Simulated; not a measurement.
# Sb3Mo: one candidate structure, part 3 of 3

Aim: relax Sb3Mo from this start, BiF3 (D0_3) type (Fm-3m, No. 225), and see where it ends.

DFT PBE, scalar-relativistic, plane waves, PAW.

### 4 The relaxation

Input file input.yaml:

```yaml
crystal:
  lattice:
    - [0.0, 3.5362435627, 3.5362435627]
    - [3.5362435627, 0.0, 3.5362435627]
    - [3.5362435627, 3.5362435627, 0.0]
  atoms:
    - { symbol: Sb, position: [0.5, 0.5, 0.5] }
    - { symbol: Sb, position: [0.25, 0.25, 0.25] }
    - { symbol: Sb, position: [0.75, 0.75, 0.75] }
    - { symbol: Mo, position: [0.0, 0.0, 0.0] }
basis:
  ecutwfc: 420
kpoints:
  mp_grid: { grid: [12, 12, 12] }
hamiltonian:
  xc: pbe
scf:
  occupations: { method: gaussian, width: 0.1 }
output:
  forces: true
  stress: true
  eigenvalues: true
relax:
  adjacent_minimum: "off"
  f_tol: 0.01
  max_steps: 80
  cell: { stress_tol: 0.05 }
```

The run is started by

```console
> dft run input.yaml --threads 1 --pin off --max-ram 2560MiB --backend cpu --events-out ev --progress --plain --runs-dir out
```

What it wrote:

```text
Warning: RAYON_NUM_THREADS=1 ignored (pool sized by the plan → 1); use --threads N
Engine: dft, aarch64-unknown-linux-gnu
Pseudopotentials: kind: paw
Pseudopotential: Sb, paw, valence charge 15, recommended cutoff 420 eV (normal), Sb.paw
Pseudopotential: Mo, paw, valence charge 14, recommended cutoff 420 eV (normal), Mo.paw
Functional definition: PBE
  parameter kappa = 0.804
  parameter beta = 0.06672455060314922
  exchange = pbe_x(kappa = kappa, mu = beta*pi^2/3)
  correlation = pbe_c(beta = beta)
Crystal: 4 atoms, lattice volume = 88.442 Å³
Basis set: ecut = 420 eV, 1759 PW (Γ), exchange–correlation on 72×72×72 points (8 copies of the dense FFT grid, shifted against one another)
Bands: 36, of which v1, the nominal top of the filled ones, is band 30 counted from 1 (29 counted from 0)
Symmetry: 48 space group operations
Space group: Fm-3m (ITA 225), of the structure as read, at distance tolerance 4.5e-5 Å
k-points: 72 of 1728
Non-local potential: Sb, projectors of the file, l = 0: 2, l = 1: 2, l = 2: 2, l = 3: 2
Non-local potential: Mo, projectors of the file, l = 0: 3, l = 1: 2, l = 2: 2, l = 3: 1
PAW form: soft (Blöchl's): semilocal exchange-correlation on the pseudo side does not see the compensation charge
PAW one-centre angular grid: Sb, 590 points (default); XC on 64 Gauss nodes
PAW one-centre angular grid: Mo, 590 points (default); XC on 64 Gauss nodes
Initial density: superposition of atomic densities (neutral atoms: chi_scale 0, normalization atom), corrected by the library's trained network
Initial wavefunctions: pseudopotential atomic-orbital guess
Functional: x = pbe(κ = 0.804, μ = 0.2195149727645171), c = pbe(β = 0.06672455060314922)
SCF iter   1: F=—  HF=-24407.041903 eV  |F-HF|=—  |Δ(HF+E_count)|=         —  Δρ=4.04e-3  dr2=1.18e-2  ethr=1.77e-3  ⟨swp⟩=6.5  Hψ=10427  notcnv=0
preconditioner: auto → Kerker (q_TF=auto, 2.550 Å⁻¹)  [metal: Δε(μ)=0.004 eV  Ē_g=6.827 eV  σ=0.100 eV  W_gap=0.03  n_scr=26 (ndim 8)  ℏωp=18.1 eV  f_vac=0.000  D(μ)=4.49/eV (n_scr^D=50)]
SCF iter   2: F=—  HF=-24407.042769 eV  |F-HF|=—  |Δ(HF+E_count)|=   8.66e-4  Δρ=2.49e-3  dr2=5.10e-3  ethr=2.00e-5  ⟨swp⟩=1.8  Hψ=3378  notcnv=0
SCF iter   3: F=—  HF=-24407.043057 eV  |F-HF|=—  |Δ(HF+E_count)|=   2.88e-4  Δρ=3.57e-4  dr2=1.60e-4  ethr=8.64e-6  ⟨swp⟩=2.0  Hψ=2723  notcnv=0
SCF iter   4: F=—  HF=-24407.043050 eV  |F-HF|=—  |Δ(HF+E_count)|=   6.76e-6  Δρ=1.59e-4  dr2=2.74e-5  ethr=2.70e-7  ⟨swp⟩=2.0  Hψ=2948  notcnv=0
SCF iter   5: F=—  HF=-24407.043050 eV  |F-HF|=—  |Δ(HF+E_count)|=   1.56e-8  Δρ=2.74e-5  dr2=1.08e-6  ethr=4.64e-8  ⟨swp⟩=2.0  Hψ=2920  notcnv=0
SCF iter   6: F=-24407.043050 eV  HF=-24407.043050 eV  |F-HF|=3.30e-8  |Δ(HF+E_count)|=   5.26e-8  Δρ=6.77e-6  dr2=4.34e-8  ethr=1.69e-10  ⟨swp⟩=7.1  Hψ=11970  notcnv=0
SCF 1 converged in 6 iterations: F = -24407.043050 eV  dr2 = 4.34e-8
relax step   1: F+E_penalty+E_count = -24407.04305032 eV  Δ(F+E_penalty+E_count) = +0.000e0 eV  max|allowed force component| = 8.095e-18 eV/Å  Δτ_max = 0.0000 Å  P = +0.947 GPa  Ω = 88.442 Å³  (6 SCF iters, dr2 threshold 1.00e-7 eV, accepted)
Crystal: 4 atoms, lattice volume = 90.457 Å³
Basis set: ecut = 420 eV, 1807 PW (Γ), exchange–correlation on 72×72×72 points (8 copies of the dense FFT grid, shifted against one another)
Initial density: handed on by an earlier stage of this run
Initial wavefunctions: those handed on with the density
iter 1 solved again at ethr=8.54e-7 eV; its pass at ethr=3.10e-3 eV (dr2=5.04e-4 eV) is discarded
SCF iter   1: F=—  HF=-24407.040892 eV  |F-HF|=—  |Δ(HF+E_count)|=         —  Δρ=6.90e-4  dr2=5.57e-4  ethr=8.54e-7  ⟨swp⟩=2.2  Hψ=14273  notcnv=0
preconditioner: auto → Kerker (q_TF=auto, 2.541 Å⁻¹)  [metal: Δε(μ)=0.006 eV  Ē_g=6.689 eV  σ=0.100 eV  W_gap=0.03  n_scr=26 (ndim 8)  ℏωp=17.9 eV  f_vac=0.000  D(μ)=4.69/eV (n_scr^D=58)]
SCF iter   2: F=—  HF=-24407.040852 eV  |F-HF|=—  |Δ(HF+E_count)|=   4.02e-5  Δρ=4.49e-4  dr2=2.41e-4  ethr=8.54e-7  ⟨swp⟩=1.0  Hψ=2592  notcnv=0
SCF iter   3: F=—  HF=-24407.040812 eV  |F-HF|=—  |Δ(HF+E_count)|=   4.02e-5  Δρ=5.72e-5  dr2=3.03e-6  ethr=4.09e-7  ⟨swp⟩=2.0  Hψ=3038  notcnv=0
iter 4 did not close the SCF: its close was put off for the readings that it lacked (scf_convergence_deferred on its scf_iter line)
SCF iter   4: F=-24407.040811 eV  HF=-24407.040811 eV  |F-HF|=5.35e-8  |Δ(HF+E_count)|=   5.39e-7  Δρ=8.18e-6  dr2=4.72e-8  ethr=5.13e-9  ⟨swp⟩=3.0  Hψ=4647  notcnv=0
iter 5 did not close the SCF: its close was put off for the readings that it lacked (scf_convergence_deferred on its scf_iter line)
SCF iter   5: F=-24407.040811 eV  HF=-24407.040811 eV  |F-HF|=5.72e-9  |Δ(HF+E_count)|=   2.58e-8  Δρ=3.16e-6  dr2=1.16e-8  ethr=7.99e-11  ⟨swp⟩=2.0  Hψ=4441  notcnv=0
SCF iter   6: F=-24407.040811 eV  HF=-24407.040811 eV  |F-HF|=1.31e-10  |Δ(HF+E_count)|=  9.97e-10  Δρ=9.79e-7  dr2=6.23e-10  ethr=1.96e-11  ⟨swp⟩=2.2  Hψ=6175  notcnv=0
SCF 2 converged in 6 iterations: F = -24407.040811 eV  dr2 = 6.23e-10
relax step   2: F+E_penalty+E_count = -24407.04081099 eV  Δ(F+E_penalty+E_count) = +2.239e-3 eV  max|allowed force component| = 1.723e-16 eV/Å  Δτ_max = 0.0000 Å  P = -1.169 GPa  Ω = 90.457 Å³  energy of the carried Pulay correction = -5.560e-4 eV  (6 SCF iters, dr2 threshold 4.00e-7 eV, rejected (line search))
Crystal: 4 atoms, lattice volume = 89.333 Å³
iter 1 solved again at ethr=2.24e-7 eV; its pass at ethr=3.10e-3 eV (dr2=1.32e-4 eV) is discarded
SCF iter   1: F=—  HF=-24407.045371 eV  |F-HF|=—  |Δ(HF+E_count)|=         —  Δρ=3.81e-4  dr2=1.61e-4  ethr=2.24e-7  ⟨swp⟩=2.6  Hψ=12996  notcnv=0
preconditioner: auto → Kerker (q_TF=auto, 2.546 Å⁻¹)  [metal: Δε(μ)=0.002 eV  Ē_g=6.760 eV  σ=0.100 eV  W_gap=0.01  n_scr=26 (ndim 8)  ℏωp=18.0 eV  f_vac=0.000  D(μ)=4.55/eV (n_scr^D=50)]
SCF iter   2: F=—  HF=-24407.045361 eV  |F-HF|=—  |Δ(HF+E_count)|=   1.05e-5  Δρ=2.49e-4  dr2=7.10e-5  ethr=2.24e-7  ⟨swp⟩=1.0  Hψ=2592  notcnv=0
SCF iter   3: F=—  HF=-24407.045350 eV  |F-HF|=—  |Δ(HF+E_count)|=   1.02e-5  Δρ=2.82e-5  dr2=6.61e-7  ethr=1.20e-7  ⟨swp⟩=2.0  Hψ=3072  notcnv=0
SCF iter   4: F=—  HF=-24407.045349 eV  |F-HF|=—  |Δ(HF+E_count)|=   1.86e-6  Δρ=5.42e-6  dr2=2.33e-8  ethr=1.12e-9  ⟨swp⟩=3.0  Hψ=4814  notcnv=0
SCF iter   5: F=—  HF=-24407.045349 eV  |F-HF|=—  |Δ(HF+E_count)|=   5.16e-9  Δρ=1.39e-6  dr2=1.65e-9  ethr=3.96e-11  ⟨swp⟩=2.0  Hψ=4438  notcnv=0
SCF iter   6: F=—  HF=-24407.045349 eV  |F-HF|=—  |Δ(HF+E_count)|=  2.55e-10  Δρ=3.86e-7  dr2=1.42e-10  ethr=2.80e-12  ⟨swp⟩=2.0  Hψ=3155  notcnv=0
SCF iter   7: F=-24407.045349 eV  HF=-24407.045349 eV  |F-HF|=3.64e-12  |Δ(HF+E_count)|=  3.64e-12  Δρ=4.63e-8  dr2=1.96e-12  ethr=1.00e-12  ⟨swp⟩=5.0  Hψ=8142  notcnv=0
SCF 3 converged in 7 iterations: F = -24407.045349 eV  dr2 = 1.96e-12
relax step   3: F+E_penalty+E_count = -24407.04534856 eV  Δ(F+E_penalty+E_count) = -2.298e-3 eV  max|allowed force component| = 1.769e-16 eV/Å  Δτ_max = 0.0000 Å  P = -0.023 GPa  Ω = 89.333 Å³  energy of the carried Pulay correction = -2.474e-4 eV  (7 SCF iters, accepted)
Initial wavefunctions: pseudopotential atomic-orbital guess (no wavefunctions were taken with the density)
iter 1 solved again at ethr=1.67e-7 eV; its pass at ethr=3.10e-3 eV (dr2=9.87e-5 eV) is discarded
SCF iter   1: F=—  HF=-24407.045590 eV  |F-HF|=—  |Δ(HF+E_count)|=         —  Δρ=2.61e-5  dr2=2.70e-8  ethr=1.67e-7  ⟨swp⟩=3.0  Hψ=16721  notcnv=0
eigensolver tolerance schedule: the retry pair's looser diagonalisation over-reported the residual by 3656.53 of it (diagonalisation noise at 0.25 of the residual, at the tolerance the schedule requests for it); recorded, not acted on — ethr = c·dr2/N_el stays at c = 1.0e-1
preconditioner: auto → Kerker (q_TF=auto, 2.546 Å⁻¹)  [metal: Δε(μ)=0.003 eV  Ē_g=6.760 eV  σ=0.100 eV  W_gap=0.02  n_scr=26 (ndim 8)  ℏωp=18.0 eV  f_vac=0.000  D(μ)=4.56/eV (n_scr^D=50)]
SCF iter   2: F=—  HF=-24407.045593 eV  |F-HF|=—  |Δ(HF+E_count)|=   2.79e-6  Δρ=1.34e-5  dr2=7.16e-9  ethr=4.57e-11  ⟨swp⟩=2.8  Hψ=5005  notcnv=0
SCF iter   3: F=—  HF=-24407.045593 eV  |F-HF|=—  |Δ(HF+E_count)|=   4.59e-7  Δρ=4.07e-7  dr2=4.54e-11  ethr=1.21e-11  ⟨swp⟩=2.4  Hψ=4524  notcnv=0
iter 4 did not close the SCF: its close was put off for the readings that it lacked (scf_convergence_deferred on its scf_iter line)
SCF iter   4: F=-24407.045593 eV  HF=-24407.045593 eV  |F-HF|=7.28e-12  |Δ(HF+E_count)|=  1.35e-10  Δρ=1.30e-7  dr2=1.41e-11  ethr=1.00e-12  ⟨swp⟩=1.0  Hψ=2592  notcnv=0
iter 5 did not close the SCF: its close was put off for the readings that it lacked (scf_convergence_deferred on its scf_iter line)
SCF iter   5: F=-24407.045593 eV  HF=-24407.045593 eV  |F-HF|=0.00e0  |Δ(HF+E_count)|=    0.00e0  Δρ=4.23e-8  dr2=2.04e-12  ethr=1.00e-12  ⟨swp⟩=1.0  Hψ=2592  notcnv=0
iter 6 did not close the SCF: its close was put off for the readings that it lacked (scf_convergence_deferred on its scf_iter line)
SCF iter   6: F=-24407.045593 eV  HF=-24407.045593 eV  |F-HF|=3.64e-12  |Δ(HF+E_count)|=  1.09e-11  Δρ=9.37e-9  dr2=6.54e-14  ethr=1.00e-12  ⟨swp⟩=1.0  Hψ=2592  notcnv=0
iter 7 did not close the SCF: its close was put off for the readings that it lacked (scf_convergence_deferred on its scf_iter line)
SCF iter   7: F=-24407.045593 eV  HF=-24407.045593 eV  |F-HF|=0.00e0  |Δ(HF+E_count)|=  1.09e-11  Δρ=2.15e-9  dr2=2.75e-15  ethr=1.00e-12  ⟨swp⟩=1.0  Hψ=2592  notcnv=0
SCF iter   8: F=-24407.045593 eV  HF=-24407.045593 eV  |F-HF|=0.00e0  |Δ(HF+E_count)|=  3.64e-12  Δρ=2.86e-10  dr2=7.24e-17  ethr=1.00e-12  ⟨swp⟩=2.0  Hψ=5918  notcnv=0
SCF 4 converged in 8 iterations: F = -24407.045593 eV  dr2 = 7.24e-17
relax step   4: F+E_penalty+E_count = -24407.04559321 eV  Δ(F+E_penalty+E_count) = -2.446e-4 eV  max|allowed force component| = 1.885e-16 eV/Å  Δτ_max = 0.0000 Å  P = -0.024 GPa  Ω = 89.333 Å³  stress off target by 2.41e-2 GPa  SCF on the basis re-selected at this cell (its energy is not comparable with the rows above)  (8 SCF iters)
basis re-selected at this cell: Δ(F+E_penalty+E_count) = -2.446e-4 eV, ΔP = -0.002 GPa vs the last step (what re-selecting the basis moved, of the pressure what is left beyond the Pulay correction that the steps carried, after the strain that the cell walked since its last selection, with what the two solves' SCF thresholds leave and, on support functions, any second-order correction that the steps lacked; it is no measure of the basis error at this ecutwfc). This SCF's stress stands 2.41e-2 GPa from its target on what of the cell is left free (relax.cell.stress_tol is 5.00e-2 GPa) and its largest allowed force component is 1.89e-16 eV/Å (relax.f_tol is 1.00e-2 eV/Å): within both
SCF converged after 8 iterations
Free energy (F): -24407.045593 eV
Harris-Foulkes:  -24407.045593 eV  (|F-HF|=0.00e0)
Internal energy: -24407.022808 eV  (E = F + TS)
E sigma→0 (E₀):  -24407.034201 eV
Entropy (-TS):   -0.022785 eV (-5.696 meV/atom)
Fermi energy:    14.377574 eV
--- Per-component energies (eV) ---
  E_band       = -449.818993
  E_kinetic    = 1062.132188
  E_local      = -4891.744381  (includes V_loc(G=0)·N_el)
  E_nonlocal   = 1232.404728
  E_hartree    = 2146.849590
  E_xc         = -598.966142
  E_vxc        = -518.060726  (∫ρ·V_xc dr)
  E_paw        = -16928.278495  (= ΣΔE_a)
  E_vpaw       = -1628.250021  (= ΣTr[D̂ρ^β])
  E_aug_tail   = 0.000039  (compensation charges beyond the density's cutoff)
  E_ewald      = -6429.420335
  E_smearing   = -0.022785  (= −TS)
  E_closure    = 0.000000  (closes the sum)
  Σ components = -24407.045593   (vs F -24407.045593, Δ=0.00e0)
--- Forces (eV/Å), atoms counted from 1 ---
  atom   1  Sb     0.00000000     0.00000000     0.00000000
  atom   2  Sb     0.00000000     0.00000000     0.00000000
  atom   3  Sb    -0.00000000    -0.00000000    -0.00000000
  atom   4  Mo    -0.00000000     0.00000000     0.00000000
  max |Σ_I F_I| component: 3.24e-17 eV/Å
--- Stress (GPa, compression-positive) ---
       -0.024144       0.000000      -0.000000
       -0.000000      -0.024144      -0.000000
       -0.000000      -0.000000      -0.024144
  P = ⅓ Tr σ = -0.0241 GPa (-0.241 kbar)
--- Band table (eV; the first three rows and the last of 72) ---
  k-point 0: bands = ["-46.3281", "-20.4045", "-20.4045", "-20.4045", "-15.1233", "-15.1233", "-15.1233", "-15.0942", "-15.0942", "-14.6148", "-14.6148", "-14.6061", "-14.6061", "-14.6061", "-14.5756", "-14.5756", "-14.5756", "-14.5547", "-14.5547", "1.1728", "7.1497", "8.6676", "10.3732", "10.3732", "10.3732", "11.7189", "11.7189", "11.7189", "13.4893", "13.4893", "15.4372", "15.4372", "15.4372", "16.8105", "16.8105", "16.8105"]
  k-point 1: bands = ["-46.3281", "-20.4045", "-20.4045", "-20.4045", "-15.1235", "-15.1235", "-15.1231", "-15.0939", "-15.0939", "-14.6141", "-14.6141", "-14.6056", "-14.6055", "-14.6055", "-14.5765", "-14.5758", "-14.5758", "-14.5557", "-14.5557", "1.2345", "6.9811", "8.4251", "10.3318", "10.3318", "10.3944", "11.6884", "11.6884", "12.3117", "13.6589", "13.6589", "14.8633", "15.2776", "15.2776", "16.9288", "16.9288", "17.1776"]
  k-point 2: bands = ["-46.3281", "-20.4047", "-20.4045", "-20.4045", "-15.1240", "-15.1240", "-15.1227", "-15.0932", "-15.0932", "-14.6117", "-14.6117", "-14.6039", "-14.6038", "-14.6038", "-14.5794", "-14.5766", "-14.5766", "-14.5588", "-14.5588", "1.4181", "6.5134", "7.9137", "10.2115", "10.2115", "10.7736", "11.6737", "11.6737", "13.4557", "14.0129", "14.0657", "14.0657", "14.9196", "14.9196", "17.1911", "17.1911", "17.5363"]
  k-point 71: bands = ["-46.3280", "-20.4051", "-20.4051", "-20.4046", "-15.1282", "-15.1231", "-15.1231", "-15.0907", "-15.0889", "-14.6050", "-14.6050", "-14.6032", "-14.6020", "-14.5900", "-14.5869", "-14.5869", "-14.5737", "-14.5693", "-14.5693", "3.9940", "4.5032", "4.5032", "8.1397", "11.0794", "11.0794", "12.8537", "13.2638", "13.2906", "14.4081", "15.0242", "15.0242", "16.1219", "16.2640", "17.9688", "17.9688", "18.3321"]
--- Relaxed structure (3 steps of the walk, 2 accepted, 1 SCFs on fresh bases) ---
  F+E_penalty+E_count = -24407.04559321 eV   max|allowed force component| = 1.885e-16 eV/Å   (the final SCF, on the basis selected at the relaxed cell)
  cell:  # Å, volume = 89.3327 Å³
    - [5.09537203289559e-35, 3.54808069864873, 3.54808069864873]
    - [3.54808069864873, 1.0190744065791179e-34, 3.54808069864873]
    - [3.54808069864873, 3.54808069864873, 1.7833802115134566e-34]
  atoms:
    - { symbol: Sb, position: [0.5, 0.5, 0.5] }
    - { symbol: Sb, position: [0.25, 0.25, 0.25] }
    - { symbol: Sb, position: [0.7499999999999999, 0.7499999999999999, 0.7499999999999999] }
    - { symbol: Mo, position: [6.470978678441356e-36, -6.825552852602525e-36, 2.9589214833749644e-35] }
```

Run time: 45 s. Hardware: 1 thread of Arm Neoverse V2, shared host; peak memory 0.47 GiB.

Relaxation path:

| step | energy from step 1 (eV/cell) | largest force component (eV/Å) | pressure (GPa) | volume (Å³) |
| --- | --- | --- | --- | --- |
| 1 | 0.0000 | 0.0000 | 0.95 | 88.44 |
| 2 | 0.0022 | 0.0000 | -1.17 | 90.46 |
| 3 | -0.0023 | 0.0000 | -0.02 | 89.33 |
| 4 | -0.0025 | 0.0000 | -0.02 | 89.33 |

Step 1 is the start. Step 4 repeats the geometry before it on a plane-wave basis chosen anew for that cell, so its energy need not be comparable with the rows above. Step 2 was tried and not accepted.

Lengths and angles in the start's conventional setting:

|  | before | after | change |
| --- | --- | --- | --- |
| a (Å) | 7.072 | 7.096 | +0.3 % |
| b (Å) | 7.072 | 7.096 | +0.3 % |
| c (Å) | 7.072 | 7.096 | +0.3 % |
| volume (Å³/atom) | 22.11 | 22.33 | +1.0 % |
| shortest distance (Å) | 3.062 | 3.073 | +0.3 % |
| space group (0.01 Å) | Fm-3m | Fm-3m | same |

The run keeps the 48 symmetry operations of the start, so it could not have lowered the symmetry.

### 5 Results

The summary covers parts 1 to 3. Changes of volume or cell count from the first structure of part 1.

Formation energies count from the elements, computed with the same settings in runs not shown here.

| quantity | value |
| --- | --- |
| cell (conventional) | a = 7.096 Å, b = 7.096 Å, c = 7.096 Å, α = 90.00°, β = 90.00°, γ = 90.00° |
| space group | Fm-3m (No. 225) |
| volume | 22.33 Å³/atom |
| gap on the mesh | none (metal) |
| formation energy from the elements | +0.613 eV/atom |

In words: The space group stayed Fm-3m, and from the first guess the volume went from 28.08 to 22.33 Å³/atom. The formation energy of +0.61 eV/atom is positive, so the elements lie lower than this structure; another structure of the compound can lie lower. Spin-orbit coupling is left out for Sb.
